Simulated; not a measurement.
**CH5BClNSi: an energy map over bond length Cl1–Si2 and bond length Si2–H6**

A grid of calculations on CH5BClNSi, SMILES Cl[SiH2]B1CN1, to see where the energy is lowest and how it rises around there.

Computed with an electronic-structure code. Level: RKS r2SCAN-D4/def2-SVP.

## 1. The system as given

10 atoms, charge 0, spin multiplicity 1.

Atoms are counted from 1 here; the program's logs count them from 0.

Bond lengths: Cl1–Si2 2.096 Å, Si2–B3 1.990 Å, Si2–H6 1.505 Å, Si2–H7 1.504 Å, B3–C4 1.591 Å, B3–N5 1.359 Å, C4–N5 1.466 Å, C4–H8 1.108 Å, C4–H9 1.108 Å, N5–H10 1.020 Å. Angles: Cl1–Si2–B3 108.1°, Cl1–Si2–H6 108.1°, Cl1–Si2–H7 107.5°, B3–Si2–H6 111.0°, B3–Si2–H7 113.8°, H6–Si2–H7 108.2°, Si2–B3–C4 154.1°, Si2–B3–N5 147.0°, C4–B3–N5 59.0°, B3–C4–N5 52.6°, B3–C4–H8 120.9°, B3–C4–H9 121.2°, N5–C4–H8 117.1°, N5–C4–H9 117.2°, H8–C4–H9 113.7°, B3–N5–C4 68.4°, B3–N5–H10 155.7°, C4–N5–H10 135.9°.

Coordinates:

```mol
CH5BClNSi
  3D, bonds by distance, orders not assigned

 10 10  0  0  0  0  0  0  0  0999 V2000
   -2.4072    1.6063   -1.0858 Cl  0  0
   -0.5402    1.7201   -0.1391 Si  0  0
    0.1831   -0.1266    0.0250 B   0  0
    0.0848   -1.6758    0.3737 C   0  0
    1.2495   -0.9518   -0.1451 N   0  0
   -0.7413    2.3440    1.2159 H   0  0
    0.3256    2.6405   -0.9556 H   0  0
   -0.4175   -2.3841   -0.3146 H   0  0
    0.1365   -2.0334    1.4212 H   0  0
    2.2098   -1.1904   -0.3925 H   0  0
  1  2  8  0
  2  3  8  0
  2  6  8  0
  2  7  8  0
  3  4  8  0
  3  5  8  0
  4  5  8  0
  4  8  8  0
  4  9  8  0
  5 10  8  0
M  END
```

This geometry comes from a loose relaxation at PBE in a small basis, which is not shown.

## 2. Relaxing the molecule

Input file input.yaml:

```yaml
crystal:
  periodic: [false, false, false]
  atoms:
    - { symbol: Cl, position_ang: [-2.407225, 1.606334, -1.085837] }
    - { symbol: Si, position_ang: [-0.540154, 1.720067, -0.139134] }
    - { symbol: B, position_ang: [0.183056, -0.126576, 0.024953] }
    - { symbol: C, position_ang: [0.084829, -1.675838, 0.373702] }
    - { symbol: "N", position_ang: [1.249547, -0.95178, -0.14508] }
    - { symbol: H, position_ang: [-0.741346, 2.343979, 1.215874] }
    - { symbol: H, position_ang: [0.325636, 2.640462, -0.955642] }
    - { symbol: H, position_ang: [-0.417525, -2.384127, -0.314605] }
    - { symbol: H, position_ang: [0.136529, -2.033353, 1.42124] }
    - { symbol: H, position_ang: [2.209753, -1.190368, -0.392472] }
basis:
  gaussian: { orbitals: def2-SVP }
hamiltonian:
  xc: r2scan
  dispersion: d4
output:
  forces: true
relax:
  f_tol: 0.003
  max_steps: 120
```

Launch:

```bash
$ dft run input.yaml --threads 1 --pin off --max-ram 2560MiB --backend cpu --events-out ev --progress --plain --runs-dir out
```

The program printed:

```text
Warning: RAYON_NUM_THREADS=1 ignored (pool sized by the plan → 1); use --threads N
The last accepted step is kept in <dir> (removed where the run ends without a failure and the disk answers)
Engine: dft, aarch64-unknown-linux-gnu
Functional definition: r2SCAN
  parameter k0 = 0.174
  parameter k1 = 0.065
  parameter a1 = 4.9479
  exchange = r2scan_x(k0 = k0, k1 = k1, a1 = a1)
  correlation = r2scan_c
1165 factors; their error is unknown
mean field evaluation 1: about -23666.7493 eV, gradient 5.2e1 eV
mean field evaluation 2: about -23644.2855 eV, gradient 1.0e2 eV
mean field evaluation 4: about -23673.1190 eV, gradient 7.9e0 eV
mean field evaluation 8: about -23673.2737 eV, gradient 1.8e-1 eV
mean field evaluation 16: about -23673.1945 eV, gradient 2.3e-4 eV
mean field -23673.19451582 eV, -869.9738521887 hartree, gradient 4.5e-6 eV, S^2 0.000000; 0 other end points of the search recorded, 0 dependent functions left out
the calculation of the forces begins
reference -23673.19452612 eV, -869.9738525675 hartree; 27, 27 occupied and 76, 76 virtual orbitals, 1165 factors
relax step   1: F+E_penalty+E_count = -23673.24864709 eV  Δ(F+E_penalty+E_count) = +0.000e0 eV  max|allowed force component| = 3.389e-1 eV/Å  Δτ_max = 0.0000 Å  (31 SCF iters, accepted)
these checks for a lower state are left out or cut short: starts, cluster_reference, orbital_swaps, neighbouring_geometries, increment
1165 factors; their error is unknown
mean field -23673.20246853 eV, -869.9741444455 hartree, gradient 2.6e-5 eV, S^2 0.000000; 0 other end points of the search recorded, 0 dependent functions left out
the calculation of the forces begins
reference -23673.20247881 eV, -869.9741448234 hartree; 27, 27 occupied and 76, 76 virtual orbitals, 1165 factors
relax step   2: F+E_penalty+E_count = -23673.25667906 eV  Δ(F+E_penalty+E_count) = -8.032e-3 eV  max|allowed force component| = 1.442e-1 eV/Å  Δτ_max = 0.0118 Å  (33 SCF iters, accepted)
these checks for a lower state are left out or cut short: starts, cluster_reference, orbital_swaps, neighbouring_geometries, increment
1165 factors; their error is unknown
mean field evaluation 32: about -23673.2031 eV, gradient 2.5e-3 eV
mean field -23673.20314078 eV, -869.9741691503 hartree, gradient 2.6e-5 eV, S^2 0.000000; 0 other end points of the search recorded, 0 dependent functions left out
the calculation of the forces begins
reference -23673.20315105 eV, -869.9741695277 hartree; 27, 27 occupied and 76, 76 virtual orbitals, 1165 factors
relax step   3: F+E_penalty+E_count = -23673.25738359 eV  Δ(F+E_penalty+E_count) = -7.045e-4 eV  max|allowed force component| = 1.772e-2 eV/Å  Δτ_max = 0.0083 Å  (32 SCF iters, accepted)
these checks for a lower state are left out or cut short: starts, cluster_reference, orbital_swaps, neighbouring_geometries, increment
1165 factors; their error is unknown
mean field -23673.20320701 eV, -869.9741715841 hartree, gradient 7.7e-6 eV, S^2 0.000000; 0 other end points of the search recorded, 0 dependent functions left out
the calculation of the forces begins
reference -23673.20321728 eV, -869.9741719615 hartree; 27, 27 occupied and 76, 76 virtual orbitals, 1165 factors
relax step   4: F+E_penalty+E_count = -23673.25744351 eV  Δ(F+E_penalty+E_count) = -5.992e-5 eV  max|allowed force component| = 1.358e-2 eV/Å  Δτ_max = 0.0027 Å  (23 SCF iters, accepted)
these checks for a lower state are left out or cut short: starts, cluster_reference, orbital_swaps, neighbouring_geometries, increment
1165 factors; their error is unknown
mean field -23673.20322089 eV, -869.9741720941 hartree, gradient 1.4e-5 eV, S^2 0.000000; 0 other end points of the search recorded, 0 dependent functions left out
the calculation of the forces begins
reference -23673.20323116 eV, -869.9741724715 hartree; 27, 27 occupied and 76, 76 virtual orbitals, 1165 factors
relax step   5: F+E_penalty+E_count = -23673.25745655 eV  Δ(F+E_penalty+E_count) = -1.304e-5 eV  max|allowed force component| = 1.220e-2 eV/Å  Δτ_max = 0.0007 Å  (23 SCF iters, accepted)
these checks for a lower state are left out or cut short: starts, cluster_reference, orbital_swaps, neighbouring_geometries, increment
1165 factors; their error is unknown
mean field -23673.20324275 eV, -869.9741728977 hartree, gradient 2.6e-5 eV, S^2 0.000000; 0 other end points of the search recorded, 0 dependent functions left out
the calculation of the forces begins
reference -23673.20325302 eV, -869.9741732750 hartree; 27, 27 occupied and 76, 76 virtual orbitals, 1165 factors
relax step   6: F+E_penalty+E_count = -23673.25747617 eV  Δ(F+E_penalty+E_count) = -1.962e-5 eV  max|allowed force component| = 4.327e-3 eV/Å  Δτ_max = 0.0032 Å  (33 SCF iters, accepted)
these checks for a lower state are left out or cut short: starts, cluster_reference, orbital_swaps, neighbouring_geometries, increment
1165 factors; their error is unknown
mean field -23673.20324216 eV, -869.9741728760 hartree, gradient 1.1e-5 eV, S^2 0.000000; 0 other end points of the search recorded, 0 dependent functions left out
the calculation of the forces begins
reference -23673.20325243 eV, -869.9741732533 hartree; 27, 27 occupied and 76, 76 virtual orbitals, 1165 factors
relax step   7: F+E_penalty+E_count = -23673.25747815 eV  Δ(F+E_penalty+E_count) = -1.978e-6 eV  max|allowed force component| = 2.209e-3 eV/Å  Δτ_max = 0.0029 Å  (24 SCF iters, accepted)
1165 factors; their error is unknown
mean field evaluation 64: about -23672.1554 eV, gradient 2.0e1 eV
mean field -23673.20324216 eV, -869.9741728760 hartree, gradient 1.0e-5 eV, S^2 0.000000; 1 other end points of the search recorded, 0 dependent functions left out
the calculation of the forces begins
reference -23673.20325243 eV, -869.9741732533 hartree; 27, 27 occupied and 76, 76 virtual orbitals, 1165 factors
Total energy: -23673.25748842 eV, -869.9761663890 hartree
Atom 0 at    -2.396076     1.606226    -1.084152 Å, force    -0.000054    -0.000148    -0.000178 eV/Å
Atom 1 at    -0.538393     1.715604    -0.138174 Å, force     0.000421    -0.000204     0.000947 eV/Å
Atom 2 at     0.183816    -0.129148     0.024443 Å, force    -0.001651     0.000630    -0.002209 eV/Å
Atom 3 at     0.084237    -1.668573     0.374775 Å, force    -0.000433    -0.000126    -0.000035 eV/Å
Atom 4 at     1.247191    -0.947930    -0.141684 Å, force     0.001752    -0.000679     0.001091 eV/Å
Atom 5 at    -0.741893     2.330778     1.207135 Å, force    -0.000095    -0.000169    -0.000323 eV/Å
Atom 6 at     0.320861     2.629295    -0.947008 Å, force     0.000096     0.000040    -0.000036 eV/Å
Atom 7 at    -0.410493    -2.373072    -0.310867 Å, force    -0.000923     0.001123     0.000408 eV/Å
Atom 8 at     0.137729    -2.022517     1.415603 Å, force     0.001190    -0.000832     0.000111 eV/Å
Atom 9 at     2.196122    -1.191863    -0.397071 Å, force    -0.000303     0.000365     0.000224 eV/Å
Dipole moment:     0.578208    -0.249451     0.091410 e Å
```

Wall time 58 s (1 thread of Arm Neoverse V1, shared host); peak memory 0.19 GiB.

Relaxation path:

```
step  energy from step 1 (eV)  largest force component (eV/Å)
   1                   0.0000                          0.3389
   2                  -0.0080                          0.1442
   3                  -0.0087                          0.0177
   4                  -0.0088                          0.0136
   5                  -0.0088                          0.0122
   6                  -0.0088                          0.0043
   7                  -0.0088                          0.0022
```

Distances of close pairs at the start and the end, largest changes first:

```
   bond  before (Å)  after (Å)  change (Å)
 Si2–H6       1.505      1.493      -0.012
 Si2–H7       1.504      1.492      -0.012
  B3–C4       1.591      1.582      -0.009
Cl1–Si2       2.096      2.088      -0.009
  C4–H8       1.108      1.101      -0.008
  C4–H9       1.108      1.101      -0.007
 N5–H10       1.020      1.013      -0.007
  B3–N5       1.359      1.352      -0.007
```

## 3. Setting up the map

- bond length Cl1–Si2: 9 values from 1.712 to 3.131 Å
- bond length Si2–H6: 9 values from 1.224 to 2.240 Å

Nothing else is relaxed (all other coordinates rigid). Energies count from the relaxed molecule at the same level. Points are written as (first, second).

Of the runs on the grid, 3 are shown in the steps below; the others differ only in the two coordinates.

[end of part 1 of 2]
